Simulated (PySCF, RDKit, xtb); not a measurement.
# CH2InN: from the formula to a structure, part 2 of 2

Only the formula CH2InN is given. Aim: find the structure of lowest free energy at 298.15 K, then its properties.

xtb, the unnamed code and PySCF; isolated molecules. Earlier steps stand in the parts before.

## (9) Last filter: a higher level

Single points at CCSD(T)/def2-TZVP on the refined geometries decide the order.

c193, CCSD(T)/def2-TZVP:

Input file geometry.xyz:

```xyz
5
CH2InN
C      0.353182    -0.665677    -0.738894
In    -1.090580     2.193519     0.374071
N     -0.183480     0.395757    -0.326923
H      1.048459    -1.293092    -0.111747
H      0.186076    -1.087007    -1.770826
```

Input file job.py:

```python
# C=[N][In]
from pyscf import gto, cc

molecule = gto.Mole()
molecule.atom = 'geometry.xyz'
molecule.spin = 0
molecule.max_memory = 3720
molecule.charge = 0
molecule.verbose = 3
molecule.basis = 'def2-tzvp'
molecule.ecp = {'In': 'def2-svp'}
molecule.build()

mf = molecule.RHF()
mf.conv_tol = 1e-09
mf.max_cycle = 100
mf.kernel()
if not mf.converged:
    mf = mf.newton().run(mf.mo_coeff, mf.mo_occ)

mycc = cc.CCSD(mf, frozen=6)
mycc.kernel()
e_t = mycc.ccsd_t()
e_final = mycc.e_tot + e_t
print('E(%s) = %.9f' % ('CCSD(T)', e_final))
```

Run with:

```bash
$ OMP_NUM_THREADS=2 python job.py
```

Output:

```text
converged SCF energy = -282.710956120898
E(CCSD) = -283.3412365915346  E_corr = -0.630280470636515
CCSD(T) correction = -0.0268793698873469
E(CCSD(T)) = -283.368115961
```

Wall time 76 s (2 threads of Arm Neoverse V2, shared host); peak memory 1.2 GiB.

## (10) c022a at CCSD(T)/def2-TZVP

Input file calc.py:

```python
# [CH-]1[NH][In+]1
from pyscf import gto, cc

mol = gto.M(
    atom='''
C   -2.367562   0.818897   0.852964
In  -0.103426   0.840806   0.262805
N   -2.121051   2.087598   0.799596
H   -3.393914   0.450018   1.117554
H   -2.884940   2.765115   1.004580
''',
    spin=0,
    basis='def2-tzvp',
    ecp={'In': 'def2-svp'},
    verbose=3,
    max_memory=3720,
    charge=0,
)

mf = mol.RHF()
mf.conv_tol = 1e-09
mf.max_cycle = 100
mf.kernel()
if not mf.converged:
    mf = mf.newton().run(mf.mo_coeff, mf.mo_occ)

mycc = cc.CCSD(mf, frozen=6)
mycc.kernel()
e_t = mycc.ccsd_t()
e_final = mycc.e_tot + e_t
print('E(%s) = %.9f' % ('CCSD(T)', e_final))
```

Run with:

```bash
$ OMP_NUM_THREADS=2 python calc.py
```

Output:

```text
converged SCF energy = -282.694239764976
E(CCSD) = -283.3266049474134  E_corr = -0.6323651824376927
CCSD(T) correction = -0.0268705218143295
E(CCSD(T)) = -283.353475469
```

It took 72 s on 2 threads of Arm Neoverse V2, shared host; peak memory 1.3 GiB.

## (11) Putting it together

Energies in kcal/mol from c193; G adds the thermal terms to the CCSD(T)/def2-TZVP energy. The columns left of the relaxed level are at the tight-binding geometries.

| label | SMILES | spin | GFN2-xTB | HF/STO-3G | r2SCAN-D4/def2-SVP | PBE-D3(BJ)/def2-SVP | HF/def2-TZVP | MP2/def2-TZVP | CCSD(T)/def2-TZVP | G | share at equilibrium | T1 |
| --- | --- | --- | --- | --- | --- | --- | --- | --- | --- | --- | --- | --- |
| c193 | C=[N][In] | singlet | 0.0 | 0.0 | 0.0 | 0.0 | 0.0 | 0.0 | 0.0 | 0.0 | 100.0 % | 0.020 |
| c022a | [CH]1[NH][In]1 ‡ | singlet | 13.3 | 11.6 | 9.8 | 10.1 | 10.5 | 9.9 | 9.2 | 10.1 | < 0.1 % | 0.018 |
| c069 | N=[CH][In] | singlet | 27.0 | 31.7 | 17.2 | 15.7 | 17.5 | 15.8 | 14.7 | 14.8 | < 0.1 % | 0.019 |

‡ marks the bonded skeleton alone, with all bonds drawn single: no Lewis structure was assigned that passes a check against the bond lengths.

Lowest found: c193, `C=[N][In]`, a singlet. Bond lengths: C1–N3 1.259 Å, In2–N3 2.132 Å, C1–H4 1.127 Å, C1–H5 1.127 Å. Angles: C1–N3–In2 179.9°, N3–C1–H4 123.4°, N3–C1–H5 123.5°, H4–C1–H5 113.1°.

```xyz
5

C     0.3532   -0.6657   -0.7389
In   -1.0906    2.1935    0.3741
N    -0.1835    0.3958   -0.3269
H     1.0485   -1.2931   -0.1117
H     0.1861   -1.0870   -1.7708
```

## (12) Density, orbitals and dipole (PBE0/def2-TZVPD)

Input file input.xyz:

```xyz
5

C      0.353182    -0.665677    -0.738894
In    -1.090580     2.193519     0.374071
N     -0.183480     0.395757    -0.326923
H      1.048459    -1.293092    -0.111747
H      0.186076    -1.087007    -1.770826
```

Input file calc.py:

```python
# C=[N][In]
from pyscf import gto, dft

mol = gto.M(
    atom='input.xyz',
    charge=0,
    max_memory=3720,
    basis='def2-tzvpd',
    verbose=3,
    ecp={'In': 'def2-svp'},
)

mf = dft.RKS(mol, xc='pbe0')
mf = mf.density_fit(auxbasis='def2-universal-jkfit')
mf.conv_tol = 1e-09
mf.grids.level = 3
mf.max_cycle = 100
mf.kernel()
if not mf.converged:
    mf = mf.newton().run(mf.mo_coeff, mf.mo_occ)

energy = mf.e_tot
print('Final energy', energy)
grad = mf.nuc_grad_method().kernel()
mf.analyze()
```

Run with:

```bash
$ OMP_NUM_THREADS=2 python calc.py
```

Output:

```text
converged SCF energy = -284.100832343449
Final energy -284.10083234344927
--------------- DFRKS gradients ---------------
         x                y                z
0 C     0.0033636633    -0.0063140558    -0.0027501288
1 In    -0.0048654608     0.0096345007     0.0037607122
2 N    -0.0048132366     0.0094611954     0.0038288473
3 H     0.0073924053    -0.0073548606     0.0058162628
4 H    -0.0010783379    -0.0054196129    -0.0106159126
----------------------------------------------
**** MO energy ****
MO #1   energy= -14.3449662514539  occ= 2
MO #2   energy= -10.257346468412   occ= 2
MO #3   energy= -4.69635589305862  occ= 2
MO #4   energy= -3.09353124208859  occ= 2
MO #5   energy= -3.09095208296424  occ= 2
MO #6   energy= -3.08426128975013  occ= 2
MO #7   energy= -0.876761541560677 occ= 2
MO #8   energy= -0.763760293487059 occ= 2
MO #9   energy= -0.763362143420881 occ= 2
MO #10  energy= -0.759596017960169 occ= 2
MO #11  energy= -0.757881793027891 occ= 2
MO #12  energy= -0.755421135476276 occ= 2
MO #13  energy= -0.582804625547654 occ= 2
MO #14  energy= -0.44162146060261  occ= 2
MO #15  energy= -0.435686294567594 occ= 2
MO #16  energy= -0.324757956694327 occ= 2
MO #17  energy= -0.264775403058174 occ= 2
MO #18  energy= -0.204048099269972 occ= 2
MO #19  energy= -0.0630761903728096 occ= 0
MO #20  energy= -0.0426802156442232 occ= 0
MO #21  energy= 0.0115221338692327 occ= 0
MO #22  energy= 0.0142555948021616 occ= 0
MO #23  energy= 0.0172322184772798 occ= 0
MO #24  energy= 0.0437902496830169 occ= 0
MO #25  energy= 0.0626258481385173 occ= 0
MO #26  energy= 0.0628360754265813 occ= 0
MO #27  energy= 0.0634596009691604 occ= 0
MO #28  energy= 0.0709377637575754 occ= 0
MO #29  energy= 0.0893728766767283 occ= 0
MO #30  energy= 0.0919125620830137 occ= 0
MO #31  energy= 0.0954585179714206 occ= 0
MO #32  energy= 0.127875996618168  occ= 0
MO #33  energy= 0.134922927168004  occ= 0
MO #34  energy= 0.143644026651892  occ= 0
MO #35  energy= 0.169498108846453  occ= 0
MO #36  energy= 0.201131287968362  occ= 0
MO #37  energy= 0.211416021140745  occ= 0
MO #38  energy= 0.235443287502045  occ= 0
MO #39  energy= 0.243365574649748  occ= 0
MO #40  energy= 0.245295933063801  occ= 0
MO #41  energy= 0.250554221362411  occ= 0
MO #42  energy= 0.258258017847291  occ= 0
MO #43  energy= 0.259175957709519  occ= 0
MO #44  energy= 0.271446463271705  occ= 0
MO #45  energy= 0.28957434390677   occ= 0
MO #46  energy= 0.298007856656439  occ= 0
MO #47  energy= 0.321712159672742  occ= 0
MO #48  energy= 0.336946852429533  occ= 0
MO #49  energy= 0.339258407378699  occ= 0
MO #50  energy= 0.357602568180562  occ= 0
MO #51  energy= 0.373419910500651  occ= 0
MO #52  energy= 0.39060147566874   occ= 0
MO #53  energy= 0.394777010122912  occ= 0
MO #54  energy= 0.437107206683912  occ= 0
MO #55  energy= 0.452845518537867  occ= 0
MO #56  energy= 0.480938641520744  occ= 0
MO #57  energy= 0.510195762086657  occ= 0
MO #58  energy= 0.515170169478824  occ= 0
MO #59  energy= 0.518613463891131  occ= 0
MO #60  energy= 0.524559815785266  occ= 0
MO #61  energy= 0.565824912394307  occ= 0
MO #62  energy= 0.601036360737988  occ= 0
MO #63  energy= 0.601952296402417  occ= 0
MO #64  energy= 0.631871110367678  occ= 0
MO #65  energy= 0.71001115144429   occ= 0
MO #66  energy= 0.71821011806859   occ= 0
MO #67  energy= 0.720715540057158  occ= 0
MO #68  energy= 0.733105225810973  occ= 0
MO #69  energy= 0.757269447443525  occ= 0
MO #70  energy= 0.793384996836335  occ= 0
MO #71  energy= 0.794973481440703  occ= 0
MO #72  energy= 0.816561656804664  occ= 0
MO #73  energy= 0.845691678857717  occ= 0
MO #74  energy= 0.871368967578181  occ= 0
MO #75  energy= 0.922373276880155  occ= 0
MO #76  energy= 0.940964884843586  occ= 0
MO #77  energy= 0.974693308080127  occ= 0
MO #78  energy= 0.981867600747936  occ= 0
MO #79  energy= 1.02934355986804   occ= 0
MO #80  energy= 1.04580548585595   occ= 0
MO #81  energy= 1.0498276882476    occ= 0
MO #82  energy= 1.05572648639901   occ= 0
MO #83  energy= 1.08259251308884   occ= 0
MO #84  energy= 1.11853622680316   occ= 0
MO #85  energy= 1.12998597361112   occ= 0
MO #86  energy= 1.21450508467079   occ= 0
MO #87  energy= 1.22515267809792   occ= 0
MO #88  energy= 1.31135230122153   occ= 0
MO #89  energy= 1.41290072473354   occ= 0
MO #90  energy= 1.46019626989111   occ= 0
MO #91  energy= 1.58154176828951   occ= 0
MO #92  energy= 1.59711011491492   occ= 0
MO #93  energy= 1.81607439255847   occ= 0
MO #94  energy= 1.81797673961044   occ= 0
MO #95  energy= 1.82313402764963   occ= 0
MO #96  energy= 1.91211255514834   occ= 0
MO #97  energy= 1.91452520738089   occ= 0
MO #98  energy= 1.96193551688579   occ= 0
MO #99  energy= 2.13440913000127   occ= 0
MO #100 energy= 2.18910175532885   occ= 0
MO #101 energy= 2.18929900740864   occ= 0
MO #102 energy= 2.19183213940198   occ= 0
MO #103 energy= 2.24641960173254   occ= 0
MO #104 energy= 2.25162303510462   occ= 0
MO #105 energy= 2.27646860501993   occ= 0
MO #106 energy= 2.37447136367289   occ= 0
MO #107 energy= 2.37954247229011   occ= 0
MO #108 energy= 2.40516600304271   occ= 0
MO #109 energy= 2.43775203016124   occ= 0
MO #110 energy= 2.45027833781864   occ= 0
MO #111 energy= 2.46695089014273   occ= 0
MO #112 energy= 2.60497556739358   occ= 0
MO #113 energy= 2.74810817468687   occ= 0
MO #114 energy= 2.79280066717798   occ= 0
MO #115 energy= 2.83843418492327   occ= 0
MO #116 energy= 2.97190599448785   occ= 0
MO #117 energy= 3.05579860667643   occ= 0
MO #118 energy= 3.08186569232291   occ= 0
MO #119 energy= 3.09373449000272   occ= 0
MO #120 energy= 3.12801930694105   occ= 0
MO #121 energy= 3.14884586457541   occ= 0
MO #122 energy= 3.3045821038842    occ= 0
MO #123 energy= 3.35843995683041   occ= 0
MO #124 energy= 3.4577494423384    occ= 0
MO #125 energy= 3.52460923429398   occ= 0
MO #126 energy= 3.75309899278422   occ= 0
MO #127 energy= 3.93713608015336   occ= 0
MO #128 energy= 4.00693654749127   occ= 0
MO #129 energy= 4.04072777154077   occ= 0
MO #130 energy= 4.20632508646498   occ= 0
MO #131 energy= 4.25056146334021   occ= 0
MO #132 energy= 4.4391545877078    occ= 0
MO #133 energy= 4.79163926258575   occ= 0
MO #134 energy= 4.79325874289294   occ= 0
MO #135 energy= 4.86922772054023   occ= 0
MO #136 energy= 4.93177325887607   occ= 0
MO #137 energy= 5.12345022164317   occ= 0
MO #138 energy= 5.32216059440227   occ= 0
MO #139 energy= 5.36089300844625   occ= 0
MO #140 energy= 5.63592318277803   occ= 0
MO #141 energy= 5.76226977088559   occ= 0
MO #142 energy= 22.6612625531037   occ= 0
MO #143 energy= 32.4410642625961   occ= 0
MO #144 energy= 37.8633510320323   occ= 0
MO #145 energy= 38.8261299120731   occ= 0
MO #146 energy= 38.8348273364607   occ= 0
MO #147 energy= 39.3148840759238   occ= 0
MO #148 energy= 125.274877365265   occ= 0
 ** Mulliken atomic charges  **
charge of    0C =     -0.09413
charge of    1In =      1.04150
charge of    2N =     -1.09590
charge of    3H =      0.07458
charge of    4H =      0.07395
Dipole moment(X, Y, Z, Debye): -0.33347,  0.66187,  0.26188
```

Wall time 9.9 s (2 threads of Arm Neoverse V2, shared host); peak memory 1.3 GiB.

## (13) Electronic excitations (TD-PBE0/def2-SVPD)

An in-house driver calls PySCF's response routines at TD-PBE0/def2-SVPD; it has no typed input.

Output:

```text
coarse grid: 23336 points
cycle   1  E = -282.5226157866  dE = -1.958e+01  |g| = 2.143e+00  |ddm| = 1.547e+01
cycle   2  E = -226.8107640841  dE =  5.571e+01  |g| = 8.845e+00  |ddm| = 4.790e+01
cycle   3  E = -283.9489274172  dE = -5.714e+01  |g| = 3.863e-01  |ddm| = 4.792e+01
cycle   4  E = -283.9559293866  dE = -7.002e-03  |g| = 3.657e-01  |ddm| = 1.436e+00
cycle   5  E = -283.9918659684  dE = -3.594e-02  |g| = 1.080e-01  |ddm| = 4.707e-01
cycle   6  E = -283.9937650537  dE = -1.899e-03  |g| = 6.618e-02  |ddm| = 1.258e-01
cycle   7  E = -283.9947564407  dE = -9.914e-04  |g| = 9.029e-03  |ddm| = 5.141e-02
cycle   8  E = -283.9947895327  dE = -3.309e-05  |g| = 1.825e-03  |ddm| = 1.905e-02
cycle   9  E = -283.9947908219  dE = -1.289e-06  |g| = 3.421e-04  |ddm| = 5.079e-03
final grid: 46992 points
cycle  10  E = -283.9947843198  dE =  8.883e-08  |g| = 7.581e-04  |ddm| = 2.091e-03
cycle  11  E = -283.9947836982  dE =  6.216e-07  |g| = 1.784e-03  |ddm| = 2.018e-03
cycle  12  E = -283.9947844631  dE = -7.649e-07  |g| = 4.770e-05  |ddm| = 1.322e-03
cycle  13  E = -283.9947844639  dE = -7.479e-10  |g| = 1.182e-05  |ddm| = 7.022e-05
converged SCF energy = -283.9947844639

Static polarisability (au): isotropic 70.814, principal 51.618 57.396 103.427

Singlet excitations
state   eV       nm        f      main configurations
  1   2.4000    516.6   0.00000   H->L 0.95
  2   3.8540    321.7   0.14692   H->L+1 0.97
  3   4.0665    304.9   0.00000   H->L+2 0.94
  4   4.6619    266.0   0.14695   H-1->L 0.97
  5   5.0555    245.2   0.00159   H->L+4 0.85
  6   5.2174    237.6   0.01941   H->L+3 0.88
  7   5.4219    228.7   0.23979   H-1->L+1 0.87, H->L+4 0.08
  8   6.1496    201.6   0.05766   H->L+5 0.97

Triplet excitations (Tamm-Dancoff, eV): 2.1584 2.7174 3.2718
```

Wall time 2.7 s (2 threads of Arm Neoverse V2, shared host); peak memory 0.3 GiB.

The roots found:

| excited state | energy (eV) | strength |
| --- | --- | --- |
| 1 | 2.400 | 0.0000 |
| 2 | 3.854 | 0.1469 |
| 3 | 4.066 | 0.0000 |
| 4 | 4.662 | 0.1469 |
| 5 | 5.056 | 0.0016 |
| 6 | 5.217 | 0.0194 |
| 7 | 5.422 | 0.2398 |
| 8 | 6.150 | 0.0577 |

## (14) The cation at the same geometry (PBE0/def2-TZVPD)

input.xyz is that of step 12.

Input file run.py:

```python
from pyscf import gto, dft

mol = gto.Mole()
mol.atom = 'input.xyz'
mol.basis = 'def2-tzvpd'
mol.verbose = 3
mol.spin = 1
mol.ecp = {'In': 'def2-svp'}
mol.charge = 1
mol.max_memory = 3720
mol.build()

mf = dft.UKS(mol, xc='pbe0')
mf = mf.density_fit(auxbasis='def2-universal-jkfit')
mf.grids.level = 3
mf.max_cycle = 100
mf.conv_tol = 1e-09
mf.kernel()
if not mf.converged:
    mf = mf.newton().run(mf.mo_coeff, mf.mo_occ)
for _ in range(3):
    mo, _, stable, _ = mf.stability(return_status=True)
    if stable:
        break
    mf.kernel(mf.make_rdm1(mo, mf.mo_occ))

energy = mf.e_tot
print('Final energy', energy)
```

Run with:

```bash
$ OMP_NUM_THREADS=2 python run.py
```

Output:

```text
WARN: HOMO -0.502206014433177 >= LUMO -0.502206014433176

converged SCF energy = -283.830083505848  <S^2> = 0.76290132  2S+1 = 2.01286
<class 'pyscf.df.df_jk.DFUKS'> wavefunction is stable in the internal stability analysis
Final energy -283.83008350584834
```

Wall time 96 s (2 threads of Arm Neoverse V2, shared host); peak memory 0.62 GiB.

## (15) The anion at the same geometry (PBE0/def2-TZVPD)

Input file input.py:

```python
from pyscf import gto, dft

system = gto.M(
    atom='''
C        0.353182      -0.665677      -0.738894
In      -1.090580       2.193519       0.374071
N       -0.183480       0.395757      -0.326923
H        1.048459      -1.293092      -0.111747
H        0.186076      -1.087007      -1.770826
''',
    verbose=3,
    max_memory=3720,
    basis='def2-tzvpd',
    charge=-1,
    ecp={'In': 'def2-svp'},
    spin=1,
)

mf = dft.UKS(system)
mf.xc = 'pbe0'
mf = mf.density_fit(auxbasis='def2-universal-jkfit')
mf.max_cycle = 100
mf.conv_tol = 1e-09
mf.grids.level = 3
mf.kernel()
if not mf.converged:
    mf = mf.newton().run(mf.mo_coeff, mf.mo_occ)
for _ in range(3):
    mo, _, stable, _ = mf.stability(return_status=True)
    if stable:
        break
    mf.kernel(mf.make_rdm1(mo, mf.mo_occ))

e_final = mf.e_tot
print(f'total energy: {e_final:.8f} hartree')
```

Run with:

```bash
$ OMP_NUM_THREADS=2 python input.py
```

Output:

```text
WARN: HOMO -0.464779384047809 >= LUMO -0.464779384047807

converged SCF energy = -284.108855263963  <S^2> = 0.75769261  2S+1 = 2.0076779
<class 'pyscf.df.df_jk.DFUKS'> wavefunction is stable in the internal stability analysis
total energy: -284.10885526 hartree
```

It took 88 s on 2 threads of Arm Neoverse V2, shared host; peak memory 0.63 GiB.

## (16) The triplet at the same geometry (PBE0/def2-TZVPD)

Input file calc.py:

```python
from pyscf import gto, dft

mol = gto.M(
    atom=[
    ('C', (0.353182, -0.665677, -0.738894)),
    ('In', (-1.090580, 2.193519, 0.374071)),
    ('N', (-0.183480, 0.395757, -0.326923)),
    ('H', (1.048459, -1.293092, -0.111747)),
    ('H', (0.186076, -1.087007, -1.770826)),
],
    verbose=3,
    basis='def2-tzvpd',
    max_memory=3720,
    spin=2,
    ecp={'In': 'def2-svp'},
    charge=0,
)

mf = dft.UKS(mol)
mf.xc = 'pbe0'
mf = mf.density_fit(auxbasis='def2-universal-jkfit')
mf.conv_tol = 1e-09
mf.max_cycle = 100
mf.grids.level = 3
mf.kernel()
if not mf.converged:
    mf = mf.newton().run(mf.mo_coeff, mf.mo_occ)
for _ in range(3):
    mo, _, stable, _ = mf.stability(return_status=True)
    if stable:
        break
    mf.kernel(mf.make_rdm1(mo, mf.mo_occ))

energy = mf.e_tot
print(f'total energy: {energy:.8f} hartree')
```

Run with:

```bash
$ OMP_NUM_THREADS=2 python calc.py
```

Output:

```text
WARN: HOMO -0.464779384047809 >= LUMO -0.502206014433176

WARN: HOMO 0.00996134878831402 >= LUMO -0.00570295311868143

WARN: HOMO -0.170358274856234 >= LUMO -0.180108756935915

WARN: HOMO -0.164552358212628 >= LUMO -0.203136139519838

WARN: HOMO -0.107410476913994 >= LUMO -0.157420229286355

WARN: HOMO -0.13569856885243 >= LUMO -0.151539977876761

WARN: HOMO -0.130966140557652 >= LUMO -0.13199437638653

converged SCF energy = -284.028268802433  <S^2> = 2.0080972  2S+1 = 3.0053933
<class 'pyscf.df.df_jk.DFUKS'> wavefunction is stable in the internal stability analysis
total energy: -284.02826880 hartree
```

Wall time 90 s (2 threads of Arm Neoverse V2, shared host); peak memory 0.63 GiB.

## (17) Stability of the closed-shell solution (PBE0/def2-SVP)

Input file input.py:

```python
# C=[N][In]
from pyscf import gto, dft

mol = gto.Mole()
mol.atom = [
    ('C', (0.353182, -0.665677, -0.738894)),
    ('In', (-1.090580, 2.193519, 0.374071)),
    ('N', (-0.183480, 0.395757, -0.326923)),
    ('H', (1.048459, -1.293092, -0.111747)),
    ('H', (0.186076, -1.087007, -1.770826)),
]
mol.max_memory = 3720
mol.ecp = {'In': 'def2-svp'}
mol.spin = 0
mol.basis = 'def2-svp'
mol.verbose = 3
mol.charge = 0
mol.build()

ks = dft.RKS(mol, xc='pbe0')
ks = ks.density_fit(auxbasis='def2-universal-jkfit')
ks.grids.level = 3
ks.max_cycle = 100
ks.kernel()
if not ks.converged:
    ks = ks.newton().run(ks.mo_coeff, ks.mo_occ)

e_final = ks.e_tot
print('E = %.10f Eh' % e_final)
mo_i, mo_e, stable_i, stable_e = ks.stability(internal=True, external=True, return_status=True)
print('stable: internal', stable_i, 'external', stable_e)
```

Run with:

```bash
$ OMP_NUM_THREADS=2 python input.py
```

Output:

```text
converged SCF energy = -283.988257146221
E = -283.9882571462 Eh
<class 'pyscf.df.df_jk.DFRKS'> wavefunction is stable in the internal stability analysis
<class 'pyscf.df.df_jk.DFRKS'> wavefunction is stable in the real -> complex stability analysis
<class 'pyscf.df.df_jk.DFRKS'> wavefunction is stable in the RHF/RKS -> UHF/UKS stability analysis
stable: internal True external True
```

It took 16 s on 2 threads of Arm Neoverse V2, shared host; peak memory 0.39 GiB.

## (18) Summary of results

This closing draws on all 2 parts.

```
                                           quantity                                                                                                                  value
                             lowest structure found                                                                                                     C=[N][In], singlet
                                      next finalist                                                                   [CH]1[NH][In]1 ‡, singlet, 10.1 kcal/mol higher in G
          share at equilibrium, among the finalists                                                                                                                100.0 %
                                             funnel  23 starts, 10 minima at GFN2-xTB from these starts (13 with those found later), 8 screening runs, 3 relaxed, 3 ranked
              lowest excitation (TD-PBE0/def2-SVPD)                                                                                                    2.40 eV (f = 0.000)
       strongest of the states computed, same level                                                                                                    5.42 eV (f = 0.240)
lowest triplet excitation, same level, Tamm-Dancoff                                                                                                                2.16 eV
```

**Reading.** `C=[N][In]` comes out lowest. Among the finalists first place is clear (10.1 kcal/mol); structures outside the list aren't covered. GFN2-xTB, HF/STO-3G, r2SCAN-D4/def2-SVP, PBE-D3(BJ)/def2-SVP, HF/def2-TZVP and MP2/def2-TZVP already put its bonding pattern lowest among the structures in one piece. A large T1 diagnostic among the finalists warns that one reference determinant may not suffice. It concerns: the winner. Spin-orbit coupling, which matters for elements this heavy, is left out. The search is not exhaustive (a finite list of starts, one conformer a finalist), so a lower isomer can't be ruled out. The lowest isomer need not be the one that is made and kept in a bottle, which depends on barriers.

‡ marks the bonded skeleton alone, with all bonds drawn single: no Lewis structure was assigned that passes a check against the bond lengths.
